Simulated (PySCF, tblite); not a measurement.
# C₂₈H₂₈NSe+: electronic excitations, NMR shifts

What do calculations give for the electronic excitations, NMR shifts of C₂₈H₂₈NSe+ (`CC1=CC(=C/C=C/C=C/C=C/C=C/C=C/c2ccc3ccccc3[n+]2C)C=C(C)[Se]1`)?

Computed with tblite 0.8.0 and PySCF 2.14.0 and routines of our own; the level stands in each step. Atoms count from 0.

## (1) The system as given

58 atoms, charge 1, multiplicity 1; geometry from: force field, distance geometry or constructed start.

## (2) Relaxing the molecule with GFN2-xTB

Job settings and geometry (Å):

```
{"job": {"kind": "relax", "xc": "GFN2-xTB", "basis": "xTB"}, "charge": 1, "multiplicity": 1}
C      9.587300     0.128400    -3.293500
C      9.393600    -0.256500    -1.865600
C      8.308700     0.119400    -1.188200
C      8.177300    -0.060200     0.273600
C      6.982400    -0.095100     0.901500
C      5.681900    -0.134000     0.188500
C      4.537100    -0.066300     0.865900
C      3.243800    -0.119400     0.174600
C      2.095800    -0.057800     0.851200
C      0.793900    -0.110600     0.157200
C     -0.352700    -0.044600     0.832000
C     -1.649500    -0.099400     0.138000
C     -2.797700    -0.030300     0.821400
C     -4.088400    -0.085800     0.117800
C     -5.242000    -0.001500     0.800600
C     -6.571900    -0.051400     0.142500
C     -6.764100    -0.975600    -0.900800
C     -8.014800    -1.129600    -1.482800
C     -9.094300    -0.388600    -0.999900
C    -10.367700    -0.580200    -1.551200
C    -11.466100     0.127400    -1.052500
C    -11.295900     1.015500     0.003600
C    -10.026200     1.223200     0.566000
C     -8.898100     0.531500     0.053100
N     -7.621700     0.738900     0.567700
C     -7.393100     1.800900     1.567300
C      9.406100    -0.030500     1.109400
C     10.592200    -0.424100     0.637100
C     11.839500    -0.203200     1.432600
Se    10.701600    -1.399100    -1.017200
H      9.631200     1.237000    -3.379500
H      8.734300    -0.250900    -3.900800
H     10.526000    -0.295400    -3.691500
H      7.545000     0.685900    -1.710100
H      6.963400    -0.129900     1.979400
H      5.654300    -0.237800    -0.888600
H      4.552700     0.028700     1.945400
H      3.223200    -0.214700    -0.910000
H      2.112000     0.035500     1.932000
H      0.774000    -0.201600    -0.923700
H     -0.332900     0.049500     1.918400
H     -1.658900    -0.198100    -0.938800
H     -2.771400     0.064800     1.893400
H     -4.101600    -0.169600    -0.962000
H     -5.211800     0.119800     1.879100
H     -5.958100    -1.609900    -1.247800
H     -8.140900    -1.846900    -2.281300
H    -10.523900    -1.279600    -2.363700
H    -12.445600    -0.029800    -1.479400
H    -12.148800     1.546200     0.402600
H     -9.966400     1.889800     1.400700
H     -7.910800     2.734800     1.275600
H     -6.323800     2.108600     1.621200
H     -7.728800     1.461700     2.563700
H      9.347800     0.387900     2.109500
H     12.000400     0.887700     1.585400
H     11.755900    -0.707700     2.421100
H     12.721300    -0.615600     0.903000
```

The run is started by

```bash
$ OMP_NUM_THREADS=2 python large_run.py task.json out
```

One launch serves the whole session: the jobs run in the order shown.

Log:

```text
step      E/eV     max force
  0   -2171.38100    2.610
  1   -2172.00285    0.861
  2   -2172.12361    0.785
  3   -2172.24119    0.674
  4   -2172.31816    0.603
  5   -2172.36243    0.550
  6   -2172.41424    0.419
  7   -2172.44519    0.277
  8   -2172.46429    0.237
  9   -2172.47714    0.281
 10   -2172.49131    0.315
 11   -2172.50893    0.294
 12   -2172.52843    0.232
 13   -2172.54767    0.225
 14   -2172.56691    0.249
 15   -2172.58718    0.257
 16   -2172.60792    0.265
 17   -2172.62682    0.235
 18   -2172.64374    0.209
 19   -2172.65973    0.188
 20   -2172.67504    0.265
 21   -2172.68881    0.298
 22   -2172.70062    0.250
 23   -2172.71213    0.181
 24   -2172.72442    0.183
 25   -2172.73679    0.192
 26   -2172.74787    0.220
 27   -2172.75773    0.201
 28   -2172.76827    0.231
 29   -2172.78019    0.225
 30   -2172.79355    0.158
 31   -2172.80065    0.127
 32   -2172.80404    0.098
 33   -2172.80576    0.083
 34   -2172.80953    0.085
 35   -2172.81079    0.071
 36   -2172.81354    0.077
 37   -2172.81524    0.062
 38   -2172.81684    0.067
 39   -2172.81828    0.059
 40   -2172.81955    0.061
 41   -2172.82062    0.052
 42   -2172.82168    0.049
 43   -2172.82279    0.055
 44   -2172.82386    0.059
 45   -2172.82488    0.063
 46   -2172.82595    0.051
 47   -2172.82709    0.054
 48   -2172.82820    0.045
 49   -2172.82922    0.050
 50   -2172.83018    0.048
 51   -2172.83112    0.052
 52   -2172.83197    0.047
 53   -2172.83270    0.052
 54   -2172.83344    0.048
 55   -2172.83426    0.047
 56   -2172.83513    0.053
 57   -2172.83594    0.046
 58   -2172.83669    0.042
 59   -2172.83750    0.044
 60   -2172.83836    0.044
 61   -2172.83920    0.050
 62   -2172.84006    0.053
 63   -2172.84112    0.056
 64   -2172.84249    0.056
 65   -2172.84398    0.058
 66   -2172.84519    0.055
 67   -2172.84602    0.050
 68   -2172.84671    0.044
 69   -2172.84743    0.042
 70   -2172.84816    0.045
 71   -2172.84883    0.042
 72   -2172.84946    0.038
 73   -2172.85007    0.042
 74   -2172.85063    0.037
 75   -2172.85109    0.040
 76   -2172.85146    0.033
 77   -2172.85180    0.029
 78   -2172.85218    0.031
 79   -2172.85259    0.031
 80   -2172.85306    0.038
 81   -2172.85357    0.037
 82   -2172.85413    0.031
 83   -2172.85469    0.037
 84   -2172.85519    0.032
 85   -2172.85562    0.032
 86   -2172.85599    0.032
 87   -2172.85635    0.034
 88   -2172.85673    0.032
 89   -2172.85710    0.034
 90   -2172.85745    0.039
 91   -2172.85777    0.034
 92   -2172.85811    0.027
 93   -2172.85845    0.027
 94   -2172.85878    0.024
 95   -2172.85909    0.027
 96   -2172.85939    0.028
 97   -2172.85968    0.025
 98   -2172.85998    0.031
 99   -2172.86029    0.026
100   -2172.86062    0.026
101   -2172.86096    0.028
102   -2172.86131    0.033
103   -2172.86164    0.035
104   -2172.86193    0.030
105   -2172.86221    0.027
106   -2172.86251    0.038
107   -2172.86287    0.038
108   -2172.86331    0.031
109   -2172.86375    0.028
110   -2172.86409    0.025
111   -2172.86445    0.028
112   -2172.86479    0.031
113   -2172.86515    0.030
114   -2172.86551    0.028
115   -2172.86590    0.027
116   -2172.86630    0.027
117   -2172.86667    0.028
118   -2172.86696    0.029
119   -2172.86723    0.027
120   -2172.86749    0.025
121   -2172.86779    0.025
122   -2172.86803    0.024
123   -2172.86829    0.029
124   -2172.86855    0.030
125   -2172.86889    0.027
126   -2172.86932    0.038
127   -2172.86981    0.040
128   -2172.87027    0.031
129   -2172.87068    0.026
130   -2172.87102    0.029
131   -2172.87128    0.041
132   -2172.87157    0.033
133   -2172.87181    0.022
134   -2172.87209    0.024
135   -2172.87223    0.025
136   -2172.87250    0.022
137   -2172.87271    0.023
138   -2172.87291    0.017
```

The steps of the relaxation:

```tsv
step	energy from step 0 (eV)	largest force (eV/Å)
0	0.0000	2.6101
1	-0.6218	0.8610
2	-0.7426	0.7849
3	-0.8602	0.6744
4	-0.9372	0.6034
5	-0.9814	0.5504
6	-1.0332	0.4184
7	-1.0642	0.2771
8	-1.0833	0.2366
19	-1.2787	0.1878
30	-1.4126	0.1577
42	-1.4407	0.0490
53	-1.4517	0.0519
65	-1.4630	0.0582
76	-1.4705	0.0327
88	-1.4757	0.0324
99	-1.4793	0.0264
111	-1.4835	0.0281
122	-1.4870	0.0244
134	-1.4911	0.0239
135	-1.4912	0.0252
136	-1.4915	0.0229
137	-1.4917	0.0224
138	-1.4919	0.0175
```

Close pairs (by a distance rule), those that changed most:

```tsv
bond	before (Å)	after (Å)	change (Å)
C4–C5	1.484	1.388	-0.096
C8–C9	1.476	1.388	-0.088
C10–C11	1.472	1.388	-0.084
C12–C13	1.471	1.388	-0.083
C14–C15	1.485	1.404	-0.081
C6–C7	1.467	1.389	-0.079
C3–C26	1.486	1.430	-0.057
C5–C6	1.332	1.384	+0.052
```

The end geometry stands in the next job.

## (3) Harmonic vibrations with GFN2-xTB

Job settings and geometry (Å):

```
{"job": {"kind": "ir", "xc": "GFN2-xTB", "basis": "xTB"}, "charge": 1, "multiplicity": 1}
C      9.579970     0.041281    -3.446178
C      9.516802    -0.044752    -1.956319
C      8.357266    -0.059278    -1.265527
C      8.195762    -0.106041     0.152390
C      6.936513    -0.121093     0.756667
C      5.694496    -0.195228     0.141734
C      4.502546    -0.152704     0.844246
C      3.255243    -0.264690     0.243608
C      2.053077    -0.155912     0.919221
C      0.819580    -0.263531     0.291592
C     -0.397579    -0.081020     0.924395
C     -1.614451    -0.173829     0.263977
C     -2.845854     0.069163     0.848903
C     -4.042974    -0.023934     0.151672
C     -5.273901     0.301316     0.693654
C     -6.512832     0.174625     0.045623
C     -6.668530    -0.618877    -1.125323
C     -7.882505    -0.821591    -1.688274
C     -9.049320    -0.292219    -1.071594
C    -10.332246    -0.556881    -1.568295
C    -11.445613    -0.064926    -0.932073
C    -11.293874     0.684460     0.232937
C    -10.043897     0.967862     0.738330
C     -8.892862     0.505796     0.086744
N     -7.625287     0.797345     0.545329
C     -7.465328     1.848909     1.527572
C      9.336242    -0.113542     1.014267
C     10.640039    -0.121202     0.667308
C     11.750388    -0.126678     1.665655
Se    11.206082    -0.112486    -1.127429
H     10.066841     0.970556    -3.746765
H      8.586639     0.008541    -3.886283
H     10.171784    -0.780583    -3.850673
H      7.449240    -0.011887    -1.851057
H      6.926219    -0.085011     1.838964
H      5.630027    -0.298027    -0.933099
H      4.541252    -0.014033     1.917005
H      3.220258    -0.438765    -0.825200
H      2.072592     0.041805     1.982871
H      0.811950    -0.488260    -0.768174
H     -0.400764     0.163100     1.978637
H     -1.596889    -0.438630    -0.786749
H     -2.874513     0.358474     1.891449
H     -3.981013    -0.331693    -0.883262
H     -5.262858     0.672302     1.708123
H     -5.791317    -1.079401    -1.546095
H     -7.988817    -1.414686    -2.583336
H    -10.427139    -1.163812    -2.455787
H    -12.431767    -0.266596    -1.319281
H    -12.166809     1.044386     0.755340
H     -9.976037     1.522453     1.659399
H     -8.221996     2.614521     1.367724
H     -6.491170     2.317234     1.399531
H     -7.550970     1.467211     2.547152
H      9.117187    -0.118432     2.075207
H     12.343621     0.784827     1.574697
H     11.363958    -0.193061     2.679647
H     12.418176    -0.970663     1.488650
```

Log:

```text
mode    cm-1     km/mol
  1       7.9      0.91
  2      11.0      0.04
  3      15.8      1.20
  4      22.7      0.01
  5      32.8      2.77
  6      45.2      2.78
  7      58.4      0.82
  8      68.0     12.37
  9      75.7     18.10
 10      82.6     26.71
 11      84.4     19.67
 12      93.4      5.20
 13     104.4      3.81
 14     115.9      5.87
 15     124.1      1.54
 16     155.9      1.67
 17     167.0      0.70
 18     179.1      1.33
 19     187.4      2.69
 20     197.9      4.59
 21     213.4      0.16
 22     222.8      3.70
 23     230.8      7.69
 24     234.1     12.16
 25     243.4      8.35
 26     277.8      0.30
 27     284.9      2.46
 28     297.1      3.32
 29     321.4     14.64
 30     328.8      1.53
 31     333.3     15.97
 32     351.9      3.33
 33     358.7      5.24
 34     378.4      4.57
 35     388.0      0.05
 36     403.9      4.77
 37     423.4      1.87
 38     429.1      3.78
 39     436.4      0.76
 40     455.7      3.65
 41     459.1      5.35
 42     464.9      5.76
 43     487.1     28.28
 44     506.5      0.41
 45     511.4     39.22
 46     522.4     32.96
 47     542.8    152.08
 48     557.4     49.65
 49     574.3      1.41
 50     595.2     11.48
 51     596.1     11.62
 52     607.7      6.61
 53     616.2     17.57
 54     700.5     12.44
 55     706.2     30.02
 56     723.8      1.36
 57     757.4      5.05
 58     766.2     45.89
 59     799.8     10.34
 60     808.0      8.30
 61     815.4      1.21
 62     819.0     37.46
 63     819.6     75.35
 64     828.1     63.24
 65     832.4     40.66
 66     842.2     10.77
 67     846.9      6.48
 68     864.9     14.44
 69     870.5      1.98
 70     885.5    112.81
 71     910.8     19.18
 72     917.8    144.63
 73     918.6    157.90
 74     929.1     38.39
 75     930.3      3.67
 76     932.1      4.36
 77     970.0    228.23
 78     995.6      5.09
 79    1006.0      6.60
 80    1014.9     12.00
 81    1015.1      4.77
 82    1029.7    439.58
 83    1042.2     30.24
 84    1068.9      3.34
 85    1088.4    100.44
 86    1090.6      9.63
 87    1096.4     39.15
 88    1109.7      2.02
 89    1117.8    557.17
 90    1143.1    469.38
 91    1159.0    217.99
 92    1166.7   1790.46
 93    1173.3   6837.85
 94    1181.0    265.27
 95    1189.4     92.94
 96    1194.4    102.40
 97    1216.7      3.93
 98    1227.6     30.74
 99    1239.0    147.47
100    1253.8    127.69
101    1255.2    143.65
102    1258.4     87.80
103    1261.6     59.40
104    1266.3    511.31
105    1270.9     10.12
106    1280.4    111.23
107    1283.1    100.35
108    1290.4     92.02
109    1295.3    157.92
110    1301.1      0.97
111    1304.1    601.36
112    1324.7    741.56
113    1327.1    264.17
114    1349.7     21.07
115    1362.9    233.25
116    1387.6   3999.00
117    1393.3   3680.57
118    1398.6     61.01
119    1401.5   1968.41
120    1403.6   1826.52
121    1409.4     18.27
122    1428.5     60.22
123    1443.6    135.82
124    1454.1     20.05
125    1454.4      8.34
126    1456.9      3.02
127    1460.9     18.34
128    1470.6      0.34
129    1478.7    163.91
130    1485.0     28.39
131    1492.0    172.92
132    1515.9     83.27
133    1539.5    466.62
134    1545.0    365.93
135    1545.7    457.59
136    1570.4    325.64
137    1580.5      8.33
138    1585.4     18.55
139    1597.0      6.45
140    1622.8    754.79
141    2982.0     24.47
142    2986.4     39.73
143    2986.9      9.20
144    3003.4     15.59
145    3005.5     10.76
146    3029.3      2.63
147    3038.2      8.48
148    3042.8     52.91
149    3044.8     11.20
150    3046.0     16.34
151    3046.9     17.30
152    3047.0      4.32
153    3048.8     34.08
154    3054.0     13.03
155    3059.7      3.48
156    3059.9     19.20
157    3065.1      0.57
158    3066.8     37.36
159    3070.4      7.87
160    3073.9     28.80
161    3077.3    185.77
162    3088.7     45.61
163    3094.1     46.93
164    3098.4      4.72
165    3100.1     13.92
166    3111.5      8.04
167    3119.9     40.64
168    3131.0      4.04
```

Which atoms move in the most intense modes:

```tsv
cm⁻¹	km/mol	atoms
1167	1790.5	H36 14 %, H41 11 %
1173	6837.9	H37 14 %, H39 10 %
1325	741.6	H54 14 %
1388	3999.0	C3 14 %
1393	3680.6	
1402	1968.4	H55 14 %, H57 13 %
1404	1826.5	C3 28 %, H34 13 %
1623	754.8	C26 25 %, C27 21 %, C2 20 %, C1 17 %
```

## (4) Electronic excitations: TDA B3LYP/def2-SVP

Settings changed since step 3:

```diff
@@ -1,2 +1,2 @@
-{"job": {"kind": "ir", "xc": "GFN2-xTB", "basis": "xTB"}, "charge": 1, "multiplicity": 1}
+{"job": {"kind": "uv", "basis": "def2-SVP", "grid": 1, "kgrid": 0, "vcut": 1.5, "nstates": 6, "ntriplets": 2, "tda": true, "delta": ["ip_vertical"], "pop": true, "xc": "B3LYP"}, "charge": 1, "multiplicity": 1}
 C      9.579970     0.041281    -3.446178
```

With the program's defaults for keys left out, this is: TDA B3LYP/def2-SVP, vertical, gas phase, core orbitals frozen in the response, virtual orbitals cut by energy.

Log:

```text
start: PBE on a coarse grid of 208990 points
cycle   1  E = -3536.6459763436  dE =  3.405e+00  |g| = 1.017e+00  |ddm| = 9.931e+00
cycle   2  E = -3535.2109468201  dE =  1.435e+00  |g| = 2.224e+00  |ddm| = 4.119e+00
cycle   3  E = -3536.6070754125  dE = -1.396e+00  |g| = 9.062e-01  |ddm| = 3.872e+00
cycle   4  E = -3536.9202040716  dE = -3.131e-01  |g| = 2.780e-01  |ddm| = 1.805e+00
cycle   5  E = -3536.8696069354  dE =  5.060e-02  |g| = 3.927e-01  |ddm| = 1.319e+00
cycle   6  E = -3536.9391557165  dE = -6.955e-02  |g| = 1.783e-01  |ddm| = 1.184e+00
cycle   7  E = -3536.9536447643  dE = -1.449e-02  |g| = 5.876e-02  |ddm| = 4.957e-01
cycle   8  E = -3536.9548075511  dE = -1.163e-03  |g| = 3.229e-02  |ddm| = 1.720e-01
cycle   9  E = -3536.9551898320  dE = -3.823e-04  |g| = 8.710e-03  |ddm| = 6.000e-02
final grid: 208990 points
cycle  10  E = -3538.8146374022  dE = -1.061e-02  |g| = 6.443e-02  |ddm| = 5.173e-01
cycle  11  E = -3538.8133110525  dE =  1.326e-03  |g| = 9.626e-02  |ddm| = 1.744e-01
cycle  12  E = -3538.8154015605  dE = -2.091e-03  |g| = 2.046e-02  |ddm| = 1.187e-01
cycle  13  E = -3538.8155073085  dE = -1.057e-04  |g| = 7.126e-03  |ddm| = 3.512e-02
cycle  14  E = -3538.8155181979  dE = -1.089e-05  |g| = 2.745e-03  |ddm| = 1.338e-02
cycle  15  E = -3538.8155204806  dE = -2.283e-06  |g| = 1.745e-03  |ddm| = 6.906e-03
cycle  16  E = -3538.8155229371  dE = -2.457e-06  |g| = 5.242e-04  |ddm| = 3.496e-03
cycle  17  E = -3538.8155228993  dE =  3.781e-08  |g| = 1.820e-04  |ddm| = 9.492e-04
cycle  18  E = -3538.8155260006  dE = -3.101e-06  |g| = 9.683e-05  |ddm| = 3.868e-04
converged SCF energy = -3538.8155260006
Vertical ionisation energy (delta-SCF) = 7.8452 eV   <S^2> = 0.835

Static polarisability (au): isotropic 1146.598, principal 165.438 317.712 2956.644

Singlet excitations
state   eV       nm        f      main configurations
  1   2.1468    577.5   6.26479   H->L 0.79, H->L+1 0.13
  2   2.3764    521.7   1.63755   H->L+1 0.43, H-1->L 0.41, H->L 0.13
  3   2.8326    437.7   0.11482   H->L+2 0.71, H-1->L 0.12
  4   3.3580    369.2   0.13166   H-1->L+1 0.56, H-2->L 0.35
  5   3.4858    355.7   0.01401   H-3->L 0.81, H->L+3 0.11
  6   3.5360    350.6   0.04088   H->L+3 0.50, H-2->L 0.20, H-3->L 0.12

Triplet excitations (Tamm-Dancoff, eV): 0.7385 1.6390
```

Wall time 7.6 min (2 threads of Arm Neoverse N1, shared host); peak memory 1.6 GiB.

The orbitals next to the gap, with their largest atomic shares:

```tsv
orbital	eV	atoms
HOMO−4	-9.76	C2 24 %, C26 21 %, C27 20 %
HOMO−3	-9.22	C19 23 %, C22 23 %, C16 12 %
HOMO−2	-9.13	Se29 12 %, C5 8 %, C20 8 %
HOMO−1	-8.10	C14 11 %, C4 10 %, C9 10 %
HOMO	-6.91	C8 10 %, C10 10 %, C6 9 %
LUMO	-5.40	C9 9 %, C11 9 %, C7 9 %
LUMO+1	-4.36	C17 11 %, C15 7 %, C10 6 %
LUMO+2	-3.67	C16 15 %, C21 9 %, C18 7 %
LUMO+3	-2.90	C1 12 %, C2 9 %, C20 9 %
```

With each of the 6 states as a Gaussian band of 0.4 eV half-width at 1/e, the curve within the window shown has maxima at 567 nm (ε 300,000) L/(mol cm). Beyond the last state computed it falls off for lack of states. The curve at chosen wavelengths:

nm, ε (L/mol/cm) and a bar:
```
      323       2494 
      342       5618 
      361       7816 #
      380       8555 #
      399      10445 #
      419      18678 ##
      438      37884 ####
      457      72015 #######
      476     120404 ############
      495     176788 #################
      514     231257 #######################
      533     274056 ###########################
      552     298843 ##############################
      572     303701 ##############################
      591     290659 #############################
      610     265198 ##########################
      629     232579 #######################
      648     197419 ###################
      667     163139 ################
      686     131891 #############
      705     104751 ##########
      725      80943 ########
      744      62634 ######
      763      48048 #####
      782      36617 ###
      801      27772 ###
```

Leading natural transition orbitals of singlet state 1: the hole lies on Se29 11 %; C4, C6, C8 about 9 % each; C10 7 %; the particle on C13, C15, C17 about 9 % each; N24 7 %; C9, C11 about 7 % each.

Ground-state properties from the same run:

```tsv
property	computed
polarisability (Å³)	169.91
HOMO–LUMO gap (eV)	1.51
−ε(HOMO) (eV)	6.91
```

Orbitals, density, ELF and potential are computed afterwards from the orbital file.

Frontier orbitals at B3LYP/def2-SVP, with the share of their density that lies nearest to each atom:

```tsv
orbital	energy (eV)	lies on
HOMO	-6.91	5 C atoms about 8 % each; Se29 8 %; C14 7 %
LUMO	-5.40	7 C atoms about 7 % each
```

ELF in a plane through or near 33 of the atoms.

Values, 10 rows by 14 columns:
```
0.00 0.00 0.00 0.00 0.00 0.00 0.00 0.00 0.00 0.00 0.00 0.00 0.00 0.00
0.00 0.00 0.00 0.00 0.00 0.00 0.00 0.00 0.00 0.00 0.00 0.00 0.00 0.00
0.00 0.01 0.40 0.01 0.00 0.00 0.01 0.02 0.01 0.00 0.38 0.00 0.00 0.00
0.00 0.22 0.35 0.76 0.46 0.93 0.98 1.00 1.00 0.92 0.26 0.08 0.01 0.00
0.00 0.48 0.24 0.63 0.57 0.62 0.36 0.35 0.70 0.48 0.66 0.61 0.61 0.00
0.00 0.08 0.65 0.68 0.62 0.52 0.35 0.14 0.16 0.44 0.40 0.62 0.82 0.00
0.00 0.50 0.61 0.64 0.38 0.38 0.19 0.01 0.02 0.10 0.92 0.80 0.74 0.22
0.00 0.00 0.21 0.02 0.00 0.00 0.00 0.00 0.00 0.03 0.44 0.10 0.01 0.00
0.00 0.00 0.98 0.06 0.00 0.00 0.00 0.00 0.00 0.00 0.01 0.00 0.00 0.00
0.00 0.00 0.00 0.00 0.00 0.00 0.00 0.00 0.00 0.00 0.00 0.00 0.00 0.00
```
The map spans 30.1 Å across and 12.8 Å up, centred on the molecule. Atoms in the plane (x, y in Å): C3 (-8.2, 0.2), C4 (-6.9, 0.8), C5 (-5.7, 0.1), C6 (-4.5, 0.8), C7 (-3.3, 0.2), C8 (-2.1, 0.9), C9 (-0.8, 0.2), C10 (0.4, 0.9), C11 (1.6, 0.2), C12 (2.9, 0.8), C13 (4.0, 0.1), C14 (5.3, 0.7), C15 (6.5, 0.0), C16 (6.6, -1.3), C18 (9.0, -1.2), C19 (10.3, -1.8), C20 (11.4, -1.1), C26 (-9.3, 1.1), C27 (-10.6, 0.7), C28 (-11.7, 1.7), H34 (-6.9, 1.8), H35 (-5.6, -0.9), H36 (-4.5, 1.9), H37 (-3.2, -0.9), H38 (-2.1, 1.9), H39 (-0.8, -0.9), H40 (0.4, 1.9), H41 (1.6, -0.9), H42 (2.9, 1.9), H43 (4.0, -1.0), H48 (12.4, -1.5), H54 (-9.1, 2.1), H56 (-11.3, 2.7).

On the surface of density 0.002 e/bohr³ the electrostatic potential runs from 1.60 V near C8 to 3.19 V near H45.

(Continued in part 2 of 2.)
